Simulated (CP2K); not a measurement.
# InF (SMILES [F][In]): r2SCAN/TZV2P-MOLOPT-SCAN-GTH (core potential)

What is the energy change on altering one bond length of InF at r2SCAN/TZV2P-MOLOPT-SCAN-GTH (core potential)? 

The results are computed with CP2K 2026.2.

1 further run of the same task is left out (it didn't finish).

### 1 The molecule

The species is InF (2 atoms), meant as a singlet with charge 0. As SMILES, `[F][In]`. The shape is that of a PBE0-D4/def2-TZVP optimisation.

Bond lengths: F1–In2 1.994 Å.

### 2 A single-point energy at r2SCAN/TZV2P-MOLOPT-SCAN-GTH (core potential)

The input, mol.inp:

```
&GLOBAL
    PROJECT_NAME mol
    RUN_TYPE ENERGY
    PRINT_LEVEL MEDIUM
&END GLOBAL
&FORCE_EVAL
    METHOD QUICKSTEP
    &DFT
        BASIS_SET_FILE_NAME BASIS_MOLOPT_UZH
        POTENTIAL_FILE_NAME POTENTIAL_UZH
        CHARGE 0
        MULTIPLICITY 1
        ! Quickstep
        &QS
            METHOD GPW
            EPS_DEFAULT 1.0E-10
        &END QS
        &MGRID
            CUTOFF 550
            REL_CUTOFF 50
            NGRIDS 4
        &END MGRID
        ! isolated system
        &POISSON
            PERIODIC NONE
            POISSON_SOLVER MULTIPOLE
        &END POISSON
        ! self-consistent field
        &SCF
            SCF_GUESS ATOMIC
            EPS_SCF 1.0E-06
            MAX_SCF 50
            &OT ON
                MINIMIZER DIIS
                PRECONDITIONER FULL_SINGLE_INVERSE
            &END OT
            &OUTER_SCF
                EPS_SCF 1.0E-06
                MAX_SCF 10
            &END OUTER_SCF
        &END SCF
        &XC
            &XC_FUNCTIONAL
                &MGGA_X_R2SCAN
                &END MGGA_X_R2SCAN
                &MGGA_C_R2SCAN
                &END MGGA_C_R2SCAN
            &END XC_FUNCTIONAL
        &END XC
        &PRINT
            &MOMENTS
                PERIODIC F
                REFERENCE COM
                MAX_MOMENT 1
            &END MOMENTS
            &MO_CUBES
                NLUMO 3
                NHOMO -1
                WRITE_CUBE F
            &END MO_CUBES
            &HIRSHFELD OFF
            &END HIRSHFELD
        &END PRINT
    &END DFT
    ! structure
    &SUBSYS
        &CELL
            ABC [angstrom] 7 7 9
            PERIODIC NONE
        &END CELL
        &COORD
            SCALED T
            F    0.50000000   0.50000000   0.38924056
            In   0.50000000   0.50000000   0.61075944
        &END COORD
        &KIND F
            BASIS_SET TZV2P-MOLOPT-SCAN-GTH-q7
            POTENTIAL GTH-SCAN-q7
        &END KIND
        &KIND In
            BASIS_SET TZV2P-MOLOPT-SCAN-GTH-q13
            POTENTIAL GTH-SCAN-q13
        &END KIND
    &END SUBSYS
&END FORCE_EVAL
```

The run is started by

```
$ OMP_NUM_THREADS=1 cp2k.psmp -i mol.inp > mol.out 2>&1
```

Log (excerpt; [...] marks lines left out):

```text
CP2K| version string:                                       CP2K version 2026.2
[...]
 GLOBAL| Method name                                                        CP2K
[...]
 GLOBAL| Run type                                                         ENERGY
[...]
 DFT| Spin restricted Kohn-Sham (RKS) calculation                            RKS
 DFT| Multiplicity                                                             1
[...]
 DFT| Charge                                                                   0
[...]
 FUNCTIONAL| MGGA_X_R2SCAN:
[...]
 FUNCTIONAL| MGGA_C_R2SCAN:
[...]
 QS| Method:                                                                 GPW
[...]
 QS| Density cutoff [a.u.]:                                                275.0
[...]
 QS| Relative density cutoff [a.u.]:                                        25.0
[...]
                             - Atoms:                                          2
[...]
                             - Spherical basis functions:                     70
[...]
 Number of electrons:                                                         20
[...]
     1 OT DIIS     0.80E-01    1.1     0.17246550       -78.3228718480 -7.83E+01
[...]
    39 OT DIIS     0.80E-01    1.2     0.00000067       -80.1060601050 -2.58E-10
  *** SCF run converged in    39 steps ***
[...]
  Overlap energy of the core charge distribution:               0.00000000124452
  Self energy of the core charge distribution:               -154.27096190064898
  Core Hamiltonian energy:                                     45.71198584945742
  Hartree energy:                                              39.94906961574386
  Exchange-correlation energy:                                -11.49615367079447
  Total energy:                                               -80.10606010499764
[...]
                     Mulliken Population Analysis
 #  Atom  Element  Kind  Atomic population                           Net charge
       1     F        1          7.608534                             -0.608534
       2     In       2         12.391466                              0.608534
 # Total charge                             20.000000                  0.000000
[...]
  Dipole moment [Debye]
    X=  0.7027857E-04 Y=  0.1199666E-03 Z=  0.3024273E+01  Total=      3.0242731
[...]
 HOMO - LUMO gap [eV] :    4.614235
 ENERGY| Total FORCE_EVAL ( QS ) energy [hartree]            -80.106060104997638
[...]
```

Run time: 50 s. Hardware: 1 thread of Arm Neoverse V1, shared host; peak memory 0.62 GiB.

### 3 The distorted shape

The input, calc.inp:

```
&GLOBAL
  PROJECT calc
  RUN_TYPE ENERGY
  PRINT_LEVEL MEDIUM
&END GLOBAL
&FORCE_EVAL
  METHOD Quickstep
  &DFT
    BASIS_SET_FILE_NAME BASIS_MOLOPT_UZH
    POTENTIAL_FILE_NAME POTENTIAL_UZH
    CHARGE 0
    MULTIPLICITY 1
    &QS
      METHOD GPW
      EPS_DEFAULT 1.0E-10
    &END QS
    &MGRID
      CUTOFF 550
      REL_CUTOFF 50
      NGRIDS 4
    &END MGRID
    &POISSON
      PERIODIC NONE
      POISSON_SOLVER MULTIPOLE
    &END POISSON
    &SCF
      SCF_GUESS ATOMIC
      EPS_SCF 1.0E-06
      MAX_SCF 150
      ADDED_MOS 10
      &DIAGONALIZATION
        ALGORITHM STANDARD
      &END DIAGONALIZATION
      &MIXING
        METHOD DIRECT_P_MIXING
        ALPHA 0.4
      &END MIXING
    &END SCF
    &XC
      &XC_FUNCTIONAL
        &MGGA_X_R2SCAN
        &END MGGA_X_R2SCAN
        &MGGA_C_R2SCAN
        &END MGGA_C_R2SCAN
      &END XC_FUNCTIONAL
    &END XC
    ! extra output
    &PRINT
      &MOMENTS
        PERIODIC F
        REFERENCE COM
        MAX_MOMENT 1
      &END MOMENTS
      &MO ON
        ENERGIES T
        OCCUPATION_NUMBERS T
        NDIGITS 6
        &EACH
          QS_SCF 0
        &END EACH
        ADD_LAST NUMERIC
      &END MO
      &HIRSHFELD OFF
      &END HIRSHFELD
    &END PRINT
  &END DFT
  ! atoms, cell and kinds
  &SUBSYS
    ! box in angstrom
    &CELL
      ABC [angstrom] 7 7 9.6
      PERIODIC NONE
    &END CELL
    &COORD
      F      0.000000     0.000000    -0.582220
      In     0.000000     0.000000     2.009580
    &END COORD
    &TOPOLOGY
      &CENTER_COORDINATES
      &END CENTER_COORDINATES
    &END TOPOLOGY
    &KIND F
      BASIS_SET TZV2P-MOLOPT-SCAN-GTH-q7
      POTENTIAL GTH-SCAN-q7
    &END KIND
    &KIND In
      BASIS_SET TZV2P-MOLOPT-SCAN-GTH-q13
      POTENTIAL GTH-SCAN-q13
    &END KIND
  &END SUBSYS
&END FORCE_EVAL
```

The run is started by

```
$ OMP_NUM_THREADS=1 cp2k.psmp -i calc.inp > calc.out 2>&1
```

Log (excerpt; [...] marks lines left out):

```text
CP2K| version string:                                       CP2K version 2026.2
[...]
 GLOBAL| Method name                                                        CP2K
[...]
 GLOBAL| Run type                                                         ENERGY
[...]
 DFT| Spin restricted Kohn-Sham (RKS) calculation                            RKS
 DFT| Multiplicity                                                             1
[...]
 DFT| Charge                                                                   0
[...]
 FUNCTIONAL| MGGA_X_R2SCAN:
[...]
 FUNCTIONAL| MGGA_C_R2SCAN:
[...]
 QS| Method:                                                                 GPW
[...]
 QS| Density cutoff [a.u.]:                                                275.0
[...]
 QS| Relative density cutoff [a.u.]:                                        25.0
[...]
                             - Atoms:                                          2
[...]
                             - Spherical basis functions:                     70
[...]
 Number of electrons:                                                         20
[...]
     1 P_Mix/Diag. 0.40E+00    1.2     0.33497047       -79.8666091495 -7.99E+01
[...]
    13 DIIS/Diag.  0.98E-06    1.4     0.00000034       -80.0610757502  9.58E-10
  *** SCF run converged in    13 steps ***
[...]
  Overlap energy of the core charge distribution:               0.00000000000000
  Self energy of the core charge distribution:               -154.27096190064898
  Core Hamiltonian energy:                                     45.46771837481266
  Hartree energy:                                              40.16784366743138
  Exchange-correlation energy:                                -11.42567589180751
  Total energy:                                               -80.06107575021245
[...]
                     Mulliken Population Analysis
 #  Atom  Element  Kind  Atomic population                           Net charge
       1     F        1          7.662189                             -0.662189
       2     In       2         12.337811                              0.662189
 # Total charge                             20.000000                 -0.000000
[...]
  Dipole moment [Debye]
    X=  0.3971467E-08 Y=  0.3971442E-08 Z=  0.6710962E+01  Total=      6.7109619
 ENERGY| Total FORCE_EVAL ( QS ) energy [hartree]            -80.061075750212453
[...]
```

Wall time 19 s (1 thread of Arm Neoverse V1, shared host); peak memory 0.64 GiB.

### 4 Outcome

At r2SCAN/TZV2P-MOLOPT-SCAN-GTH (core potential):

```
                                                          quantity         value
                                         first shape: total energy  -80.10606 Eh
                                        first shape: dipole moment        3.02 D
                                          first shape: HOMO energy      -6.61 eV
                                          first shape: LUMO energy      -2.00 eV
                                        first shape: HOMO–LUMO gap       4.61 eV
                                     distorted shape: total energy  -80.06108 Eh
                                    distorted shape: dipole moment        6.71 D
                                      distorted shape: HOMO energy      -5.84 eV
                                      distorted shape: LUMO energy      -2.81 eV
                                    distorted shape: HOMO–LUMO gap       3.04 eV
energy change with the F1–In2 bond stretched from 1.994 to 2.592 Å      1.224 eV
```

What this shows: With the F1–In2 bond stretched from 1.994 to 2.592 Å the energy rises by 1.22 eV (28 kcal/mol). The first shape isn't relaxed at this level, so the change isn't measured from a minimum.
